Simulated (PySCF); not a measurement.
# AsH3 (SMILES [H][As]([H])[H]): PBE0/SBKJC (core potential)

Aim: the vertical singlet–triplet gap of AsH3 at PBE0/SBKJC (core potential), from 2 runs. Input form: a Python script.

The calculation is run with PySCF 2.14.0.

4 further runs of the same task are left out: 4 set aside as unsound or not needed.

## (1) The molecule

The species is AsH3 (4 atoms), meant as a singlet with charge 0. As SMILES, `[H][As]([H])[H]`. The shape comes from GFN2-xTB, which is rough for such elements, and wasn't checked as a minimum.

Bond lengths: As1–H2 1.496 Å, As1–H3 1.496 Å, As1–H4 1.496 Å. Angles: H2–As1–H3 89.4°, H2–As1–H4 89.3°, H3–As1–H4 89.1°.

## (2) A single-point energy at PBE0/SBKJC (core potential)

job.py reads:

```python
from pyscf import gto, dft

mol = gto.Mole()
mol.atom = '''
As    -0.008258     0.010469     1.239604
H      2.298890    -0.056125    -0.392969
H     -1.101295     2.005151    -0.439059
H     -1.189337    -1.959514    -0.407576
'''
mol.unit = 'bohr'
mol.basis = 'sbkjc'
mol.max_memory = 1860
mol.verbose = 3
mol.ecp = {'As': 'sbkjc'}
mol.build()

mf = dft.RKS(mol)
mf.xc = 'pbe0'
mf.conv_tol = 1e-10
mf.grids.level = 5
mf.kernel()
if not mf.converged:
    mf = mf.newton().run(mf.mo_coeff, mf.mo_occ)

etot = mf.e_tot
print('E = %.10f Eh' % etot)
```

On the command line:

```sh
$ OMP_NUM_THREADS=1 python job.py
```

Output:

```text
converged SCF energy = -7.96114037868724
E = -7.9611403787 Eh
```

Wall time 1.4 s (1 thread of Intel Xeon Platinum 8375C at 2.90GHz (Ice Lake), shared host); peak memory 0.16 GiB.

## (3) The triplet at the same level

calc.py reads:

```python
from pyscf import gto, dft

system = gto.M(
    atom=[
    ('As', (-0.004370, 0.005540, 0.655970)),
    ('H', (1.216520, -0.029700, -0.207950)),
    ('H', (-0.582780, 1.061080, -0.232340)),
    ('H', (-0.629370, -1.036930, -0.215680)),
],
    max_memory=1860,
    spin=2,
    verbose=4,
    basis='sbkjc',
    ecp={'As': 'sbkjc'},
)

ks = dft.UKS(system, xc='pbe0')
ks.grids.level = 5
ks.conv_tol = 1e-10
ks.kernel()
if not ks.converged:
    ks = ks.newton().run(ks.mo_coeff, ks.mo_occ)

e_tot = ks.e_tot
print('E(%s) = %.9f' % ('PBE0', e_tot))
```

On the command line:

```sh
$ OMP_NUM_THREADS=1 python calc.py
```

Output:

```text
PySCF version 2.14.0

[INPUT] num. atoms = 4
[INPUT] num. electrons = 8
[INPUT] charge = 0
[INPUT] spin (= nelec alpha-beta = 2S) = 2
[INPUT] symmetry False subgroup None
[INPUT] Mole.unit = angstrom
[INPUT] Symbol           X                Y                Z      unit          X                Y                Z       unit  Magmom
[INPUT]  1 As    -0.004370000000   0.005540000000   0.655970000000 AA   -0.008258103164   0.010469082730   1.239603645931 Bohr   0.0
[INPUT]  2 H      1.216520000000  -0.029700000000  -0.207950000000 AA    2.298889625056  -0.056124865900  -0.392968547603 Bohr   0.0
[INPUT]  3 H     -0.582780000000   1.061080000000  -0.232340000000 AA   -1.101294590874   2.005150596253  -0.439058967781 Bohr   0.0
[INPUT]  4 H     -0.629370000000  -1.036930000000  -0.215680000000 AA   -1.189336931018  -1.959513710345  -0.407576130546 Bohr   0.0

[... 42 lines left out ...]
[... the frontier-level lines of each cycle are left out ...]
[... 17 lines left out ...]
[... 17 lines left out ...]
[... 17 lines left out ...]
[... 17 lines left out ...]
[... 17 lines left out ...]
[... 5 lines left out ...]

cycle= 17 E= -7.72066764950214  delta_E= 1.77e-09  |g|= 1.15e-05  |ddm|= 0.00294


cycle= 18 E= -7.72066764967203  delta_E= -1.7e-10  |g|= 1.75e-06  |ddm|= 0.000317


cycle= 19 E= -7.72066764967708  delta_E= -5.05e-12  |g|= 4.59e-07  |ddm|= 0.000106


Extra cycle  E= -7.72066764967744  delta_E= -3.64e-13  |g|= 1.97e-07  |ddm|= 2.84e-06
converged SCF energy = -7.72066764967744  <S^2> = 2.003104  2S+1 = 3.0020686
E(PBE0) = -7.720667650
```

Wall time 4.2 s (1 thread of Intel Xeon Platinum 8375C at 2.90GHz (Ice Lake), shared host); peak memory 0.18 GiB.

## (4) What came out

Level: PBE0/SBKJC (core potential).

| quantity | value |
| --- | --- |
| singlet: total energy | -7.96114 Eh |
| singlet: dipole moment | 1.59 D |
| singlet: HOMO energy | -7.83 eV |
| singlet: LUMO energy | 1.08 eV |
| singlet: HOMO–LUMO gap | 8.91 eV |
| triplet: total energy | -7.72067 Eh |
| triplet: dipole moment | 0.48 D |
| triplet: HOMO energy (highest over α and β) | -1.66 eV |
| triplet: ⟨S²⟩ | 2.003 |
| vertical energy of the triplet above the singlet | 6.544 eV |

**Reading.** At this shape the triplet lies 6.54 eV (631 kJ/mol) above the singlet.
